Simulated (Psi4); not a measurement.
**CH5BN2 (SMILES NC1BN1): HSE06/cc-pVDZ**

What is the energy change on altering one bond length of CH5BN2 at HSE06/cc-pVDZ? 

The calculation is run with Psi4 1.11.

2 further runs of the same task are left out: 2 that didn't finish. Runs told in other sessions of the task aren't counted.

### Step 1. Starting point

The species is CH5BN2 (9 atoms), meant as a singlet with charge 0. As SMILES, `NC1BN1`. Geometry: relaxed at PBE0-D4/def2-TZVP. This is one conformer, not always the lowest.

Bond lengths: N1–C2 1.431 Å, C2–B3 1.561 Å, C2–N4 1.467 Å, B3–N4 1.341 Å, N1–H5 1.010 Å, N1–H6 1.010 Å, C2–H7 1.092 Å, B3–H8 1.184 Å, N4–H9 1.004 Å. Some angles: N1–C2–B3 121.1°, N1–C2–N4 117.3°, B3–C2–N4 52.5°, C2–B3–N4 60.2°, C2–N4–B3 67.4°, N1–C2–H7 115.1°, B3–C2–H7 121.0°, N4–C2–H7 113.6°, C2–N1–H5 112.4°, C2–N1–H6 112.7°.

### Step 2. A single-point energy at HSE06/cc-pVDZ

Contents of ch5bn2_ase.py:

```python
import numpy as np
from ase.calculators.psi4 import Psi4
from ase import Atoms

atoms = Atoms(['N', 'C', 'B', 'N', 'H', 'H', 'H', 'H', 'H'], positions=[
    [0.142900, 1.194400, -0.640600],
    [-0.364200, -0.077200, -0.222300],
    [0.591200, -1.194100, 0.303200],
    [-0.130500, -0.469900, 1.171500],
    [0.784000, 1.117400, -1.417000],
    [-0.589900, 1.842600, -0.892400],
    [-1.366400, -0.317200, -0.582700],
    [1.414200, -2.039000, 0.194700],
    [-0.392800, -0.103200, 2.068300],
])
calc = Psi4(atoms=atoms, method='hse06', basis='cc-pVDZ', memory='2200MB', num_threads=1, charge=0, multiplicity=1, label='calc', reference='rks')
calc.psi4.set_options({'puream': True, 'e_convergence': 1e-09, 'd_convergence': 1e-08, 'scf_type': 'pk', 'dft_radial_points': 99, 'dft_spherical_points': 590})
atoms.calc = calc

print(f'energy: {atoms.get_potential_energy():.6f} eV')
```

Started as:

```bash
$ python ch5bn2_ase.py
```

calc.dat:

```text
[...]
  Running in c1 symmetry.
[...]
  Nuclear repulsion =  109.448343715886125
[...]
  Multiplicity = 1
[...]
  Nalpha       = 15
  Nbeta        = 15
[...]
    Number of basis functions: 81
[...]
   @RKS iter   1:  -174.90912505660793   -4.68366e-02   1.02454e-02 DIIS/ADIIS
[...]
   @RKS iter  12:  -175.24563640957845    4.17799e-12   3.68925e-09 DIIS
[...]
    Orbital Energies [Eh]
    ---------------------
    Doubly Occupied:
       1A    -14.376540     2A    -14.348514     3A    -10.250179
       4A     -6.767851     5A     -0.939483     6A     -0.854533
       7A     -0.635461     8A     -0.542514     9A     -0.479056
      10A     -0.449630    11A     -0.431130    12A     -0.354545
      13A     -0.281286    14A     -0.262035    15A     -0.225813
[...]
  @RKS Final Energy:  -175.24563640957845
   => Energetics <=
    Nuclear Repulsion Energy =            109.4483437158861250
    One-Electron Energy =                -452.9403823003646039
    Two-Electron Energy =                 187.7228179521411278
    DFT Exchange-Correlation Energy =     -19.4764157772411188
    Empirical Dispersion Energy =           0.0000000000000000
    VV10 Nonlocal Energy =                  0.0000000000000000
    Total Energy =                       -175.2456364095784522
[...]
 Multipole Moments:
 ------------------------------------------------------------------------------------
     Multipole            Electronic (a.u.)      Nuclear  (a.u.)        Total (a.u.)
 ------------------------------------------------------------------------------------
 L = 1.  Multiply by 2.5417464519 to convert [e a0] to [Debye]
 Dipole X            :          0.4768818           -0.8489416           -0.3720598
 Dipole Y            :         -1.5726465            1.8335889            0.2609424
 Dipole Z            :          1.3348045           -1.3772831           -0.0424786
 Magnitude           :                                                    0.4564251
[...]
```

On the terminal:

```text
energy: -4768.676661 eV
```

Run time: 52 s. Hardware: 1 thread of Intel Xeon Platinum 8124M at 3.00GHz (Skylake/Cascade Lake), shared host; peak memory 1.5 GiB.

### Step 3. The distorted shape: energy and gradient at HSE06/cc-pVDZ

Contents of calc.py:

```python
import psi4

psi4.set_memory('2200 MB')
psi4.set_num_threads(1)
psi4.core.set_output_file('run.log', False)

molecule = psi4.geometry("""
0 1
N      0.362742     0.999938    -0.565059
C     -0.144358    -0.271662    -0.146759
B      0.811042    -1.388562     0.378741
N      0.089342    -0.664362     1.247041
H      1.003842     0.922938    -1.341459
H     -0.589900     1.842600    -0.892400
H     -1.146558    -0.511662    -0.507159
H      1.634042    -2.233462     0.270241
H     -0.172958    -0.297662     2.143841
symmetry c1
""")

psi4.set_options({
    'puream': True,
    'e_convergence': 1e-09,
    'd_convergence': 1e-08,
    'scf_type': 'pk',
    'dft_radial_points': 99,
    'dft_spherical_points': 590,
})

e_tot, wfn = psi4.gradient('hse06/cc-pVDZ', molecule=molecule, return_wfn=True)
psi4.oeprop(wfn, 'WIBERG_LOWDIN_INDICES', 'DIPOLE', 'MAYER_INDICES')
print('gradient / Eh bohr^-1')
print(e_tot.np.round(6))
print(f'energy = {wfn.energy():.10f} Eh')
```

Started as:

```bash
$ python calc.py
```

run.log:

```text
[...]
  Running in c1 symmetry.
[...]
  Nuclear repulsion =  108.231898851489916
[...]
  Multiplicity = 1
[...]
  Nalpha       = 15
  Nbeta        = 15
[...]
    Number of basis functions: 81
[...]
   @RKS iter   1:  -174.84229609919157   -9.94507e-02   1.03633e-02 DIIS/ADIIS
[...]
   @RKS iter  12:  -175.20533228565259   -3.26850e-12   4.81694e-09 DIIS
[...]
    Orbital Energies [Eh]
    ---------------------
    Doubly Occupied:
       1A    -14.379213     2A    -14.371806     3A    -10.252899
       4A     -6.771006     5A     -0.939687     6A     -0.835556
       7A     -0.632770     8A     -0.542869     9A     -0.456214
      10A     -0.434946    11A     -0.423266    12A     -0.355752
      13A     -0.281305    14A     -0.261770    15A     -0.224151
[...]
  @RKS Final Energy:  -175.20533228565259
   => Energetics <=
    Nuclear Repulsion Energy =            108.2318988514899161
    One-Electron Energy =                -450.5513265307228608
    Two-Electron Energy =                 186.5126858774178231
    DFT Exchange-Correlation Energy =     -19.3985904838374630
    Empirical Dispersion Energy =           0.0000000000000000
    VV10 Nonlocal Energy =                  0.0000000000000000
    Total Energy =                       -175.2053322856525881
[...]
  -Total Gradient:
     Atom            X                  Y                   Z
    ------   -----------------  -----------------  -----------------
       1        0.069696188464    -0.064774824022     0.005156106073
       2        0.004774532693    -0.007253857128     0.006235363747
       3       -0.005233316925     0.003187415569     0.002246505525
       4        0.001617155426    -0.002921566125    -0.000063513190
       5        0.002026007370    -0.002588574835     0.011330633737
       6       -0.076900370391     0.069834303373    -0.021108120624
       7        0.005310421237     0.002949743237     0.001774615749
       8       -0.003069566369     0.003290963097     0.000322735185
       9        0.001765401432    -0.001715519869    -0.005893028852
[...]
 Multipole Moments:
 ------------------------------------------------------------------------------------
     Multipole            Electronic (a.u.)      Nuclear  (a.u.)        Total (a.u.)
 ------------------------------------------------------------------------------------
 L = 1.  Multiply by 2.5417464519 to convert [e a0] to [Debye]
 Dipole X            :          0.6715993           -1.0403018           -0.3687026
 Dipole Y            :         -1.8143405            2.0028573            0.1885168
 Dipole Z            :          1.4297940           -1.4430373           -0.0132433
 Magnitude           :                                                    0.4143134
[...]
```

On the terminal:

```text
gradient / Eh bohr^-1
[[ 6.9696e-02 -6.4775e-02  5.1560e-03]
 [ 4.7750e-03 -7.2540e-03  6.2350e-03]
 [-5.2330e-03  3.1870e-03  2.2470e-03]
 [ 1.6170e-03 -2.9220e-03 -6.4000e-05]
 [ 2.0260e-03 -2.5890e-03  1.1331e-02]
 [-7.6900e-02  6.9834e-02 -2.1108e-02]
 [ 5.3100e-03  2.9500e-03  1.7750e-03]
 [-3.0700e-03  3.2910e-03  3.2300e-04]
 [ 1.7650e-03 -1.7160e-03 -5.8930e-03]]
energy = -175.2053322857 Eh
```

Wall time 68 s (1 thread of Intel Xeon Platinum 8124M at 3.00GHz (Skylake/Cascade Lake), shared host); peak memory 1.5 GiB.

### Step 4. Summary of results

Level: HSE06/cc-pVDZ.

| quantity | value |
| --- | --- |
| first shape: total energy | -175.24564 Eh |
| first shape: dipole moment | 1.16 D |
| first shape: HOMO energy | -6.14 eV |
| first shape: LUMO energy | 0.26 eV |
| first shape: HOMO–LUMO gap | 6.40 eV |
| distorted shape: total energy | -175.20533 Eh |
| distorted shape: dipole moment | 1.05 D |
| distorted shape: HOMO energy | -6.10 eV |
| distorted shape: LUMO energy | -0.07 eV |
| distorted shape: HOMO–LUMO gap | 6.03 eV |
| distorted shape: largest force on an atom | 5.451 eV/Å |
| energy change with the N1–H6 bond stretched from 1.010 to 1.313 Å | 1.097 eV |

What this shows: With the N1–H6 bond stretched from 1.010 to 1.313 Å the energy rises by 1.10 eV (106 kJ/mol). The first shape isn't relaxed at this level, so the change isn't measured from a minimum.
